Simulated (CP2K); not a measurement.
# GaHClO (SMILES [O][GaH][Cl]): PM3

Aim: the vertical doublet–quartet gap of GaHClO at PM3, from 2 runs. 

The calculation is run with CP2K 2026.2.

4 further runs of the same task are left out: 4 set aside as unsound or not needed.

### 1 The structure to begin with

GaHClO has 4 atoms, charge 0, and is taken as a doublet. SMILES: `[O][GaH][Cl]`. Geometry: relaxed at PBE0-D4/def2-TZVP.

Bond lengths: O1–Ga2 1.796 Å, Ga2–Cl3 2.128 Å, Ga2–H4 1.543 Å. Angles: O1–Ga2–Cl3 112.7°, O1–Ga2–H4 122.7°, Cl3–Ga2–H4 124.6°.

### 2 A single-point energy at PM3

Contents of molecule.xyz:

```xyz
4

O     -1.739800    -0.117700    -0.212200
Ga     0.030900     0.144300    -0.061200
Cl     1.050700    -1.557300     0.708800
H      0.713700     1.470500    -0.455700
```

Contents of job.inp:

```
&GLOBAL
   PROJECT_NAME job
   RUN_TYPE ENERGY
   PRINT_LEVEL MEDIUM
&END GLOBAL

&FORCE_EVAL
   METHOD Quickstep
   &DFT
      CHARGE 0
      MULTIPLICITY 2
      UNRESTRICTED_KOHN_SHAM T
      &QS
         METHOD PM3
         EPS_DEFAULT 1.0E-10
         &SE
            &COULOMB
               CUTOFF [angstrom] 50
               RC_RANGE [angstrom] 0
            &END COULOMB
            &EXCHANGE
               CUTOFF [angstrom] 50
               RC_RANGE [angstrom] 0
            &END EXCHANGE
         &END SE
      &END QS
      &POISSON
         PERIODIC NONE
         POISSON_SOLVER ANALYTIC
      &END POISSON
      &SCF
         SCF_GUESS ATOMIC
         EPS_SCF 1.0E-06
         MAX_SCF 30
         &OT ON
            MINIMIZER DIIS
            PRECONDITIONER FULL_ALL
         &END OT
         &OUTER_SCF
            EPS_SCF 1.0E-06
            MAX_SCF 10
         &END OUTER_SCF
      &END SCF
      &PRINT
         &MOMENTS
            PERIODIC F
            REFERENCE COM
            MAX_MOMENT 1
         &END MOMENTS
         &MO_CUBES
            NLUMO 5
            NHOMO -1
            WRITE_CUBE F
         &END MO_CUBES
         &HIRSHFELD OFF
         &END HIRSHFELD
      &END PRINT
   &END DFT
   &SUBSYS
      &CELL
         ABC [angstrom] 18.8 19 17.2
         PERIODIC NONE
      &END CELL
      &TOPOLOGY
         COORD_FILE_NAME molecule.xyz
         COORD_FILE_FORMAT XYZ
         &CENTER_COORDINATES
         &END CENTER_COORDINATES
      &END TOPOLOGY
   &END SUBSYS
&END FORCE_EVAL
```

Run with:

```
$ OMP_NUM_THREADS=1 cp2k.psmp -i job.inp -o job.out
```

What it wrote:

```text
CP2K| version string:                                       CP2K version 2026.2
[...]
 GLOBAL| Method name                                                        CP2K
[...]
 GLOBAL| Run type                                                         ENERGY
[...]
                             - Atoms:                                          4
[...]
                             - Spherical basis functions:                     13
[...]
 Number of electrons:                                                          9
[...]
     1 OT DIIS     0.15E+00    0.0     0.11605462       -23.8581275355 -2.39E+01
[...]
     9 OT DIIS     0.15E+00    0.0     0.00000084       -25.0877602289 -4.66E-10
  *** SCF run converged in     9 steps ***
  Core-core repulsion energy [eV]:                            497.61432122491311
  Core Hamiltonian energy [eV]:                             -1071.29104797888886
  Two-electron integral energy [eV]:                         -217.99189387037174
  Electronic energy [eV]:                                   -1180.28699491407474
  Total energy [eV]:                                         -682.67267368916168
  Atomic reference energy [eV]:                               683.87371683469564
  Heat of formation [kcal/mol]:                                27.69671510016637
[...]
 SE_DIPOLE| Moment [Debye]         -1.20418333      -3.50090877       1.12214658
 SE_DIPOLE| Derivative [a.u.]       0.00000000       0.00000000       0.00000000
 *** WARNING in qs_scf_post_se.F:140 :: Printing of MO cube files not ***
 *** implemented for Semi-Empirical method.                           ***
 ENERGY| Total FORCE_EVAL ( QS ) energy [hartree]            -25.087760228874906
[...]
```

Run time: 0.92 s. Hardware: 1 thread of Arm Neoverse V2, shared host.

### 3 The quartet, same level

molecule.xyz is that of step 2.

Contents of mol.inp:

```
&FORCE_EVAL
  METHOD QUICKSTEP
  &DFT
    MULTIPLICITY 4
    LSD T
    &QS
      METHOD PM3
      EPS_DEFAULT 1.0E-10
      &SE
        &COULOMB
          CUTOFF [angstrom] 50
          RC_RANGE [angstrom] 0
        &END COULOMB
        &EXCHANGE
          CUTOFF [angstrom] 50
          RC_RANGE [angstrom] 0
        &END EXCHANGE
      &END SE
    &END QS
    &POISSON
      PERIODIC NONE
      POISSON_SOLVER ANALYTIC
    &END POISSON
    &SCF
      SCF_GUESS ATOMIC
      EPS_SCF 1.0E-06
      MAX_SCF 30
      &OT
        MINIMIZER DIIS
        PRECONDITIONER FULL_ALL
      &END OT
      &OUTER_SCF
        EPS_SCF 1.0E-06
        MAX_SCF 10
      &END OUTER_SCF
    &END SCF
    &PRINT
      &MOMENTS
        PERIODIC F
        REFERENCE COM
        MAX_MOMENT 1
      &END MOMENTS
      &MO_CUBES
        NLUMO 5
        NHOMO -1
        WRITE_CUBE F
      &END MO_CUBES
      &HIRSHFELD OFF
      &END HIRSHFELD
    &END PRINT
  &END DFT
  &SUBSYS
    &CELL
      ABC 18.8 19 17.2
      PERIODIC NONE
    &END CELL
    &TOPOLOGY
      COORD_FILE_NAME molecule.xyz
      COORD_FILE_FORMAT XYZ
      &CENTER_COORDINATES
      &END CENTER_COORDINATES
    &END TOPOLOGY
  &END SUBSYS
&END FORCE_EVAL

&GLOBAL
  PROJECT mol
  RUN_TYPE ENERGY
  PRINT_LEVEL MEDIUM
&END GLOBAL
```

Run with:

```
$ OMP_NUM_THREADS=1 cp2k.psmp -i mol.inp -o mol.out
```

What it wrote:

```text
CP2K| version string:                                       CP2K version 2026.2
[...]
 GLOBAL| Method name                                                        CP2K
[...]
 GLOBAL| Run type                                                         ENERGY
[...]
                             - Atoms:                                          4
[...]
                             - Spherical basis functions:                     13
[...]
 Number of electrons:                                                         10
[...]
     1 OT DIIS     0.15E+00    0.0     0.11453369       -23.9044969232 -2.39E+01
[...]
     5 OT DIIS     0.15E+00    0.0     0.00000076       -25.0565134350 -6.00E-10
  *** SCF run converged in     5 steps ***
  Core-core repulsion energy [eV]:                            497.61432122491311
  Core Hamiltonian energy [eV]:                             -1054.31907020481322
  Two-electron integral energy [eV]:                         -250.23531241437922
  Electronic energy [eV]:                                   -1179.43672641200305
  Total energy [eV]:                                         -681.82240518708988
  Atomic reference energy [eV]:                               683.87371683469564
  Heat of formation [kcal/mol]:                                47.30437411566236
[...]
 SE_DIPOLE| Moment [Debye]          2.54006768      -4.45203092       1.99681038
 SE_DIPOLE| Derivative [a.u.]       0.00000000       0.00000000       0.00000000
 *** WARNING in qs_scf_post_se.F:140 :: Printing of MO cube files not ***
 *** implemented for Semi-Empirical method.                           ***
 ENERGY| Total FORCE_EVAL ( QS ) energy [hartree]            -25.056513435012675
[...]
```

It took 0.86 s on 1 thread of Arm Neoverse V2, shared host.

### 4 Summary of results

Level: PM3.

```
                                        quantity          value
                           doublet: total energy   -25.08776 Eh
                          doublet: dipole moment         3.87 D
                      doublet: heat of formation  27.7 kcal/mol
                           quartet: total energy   -25.05651 Eh
                          quartet: dipole moment         5.50 D
                      quartet: heat of formation  47.3 kcal/mol
vertical energy of the quartet above the doublet       0.850 eV
```

What this shows: At this shape the quartet lies 0.85 eV (19.6 kcal/mol) above the doublet.
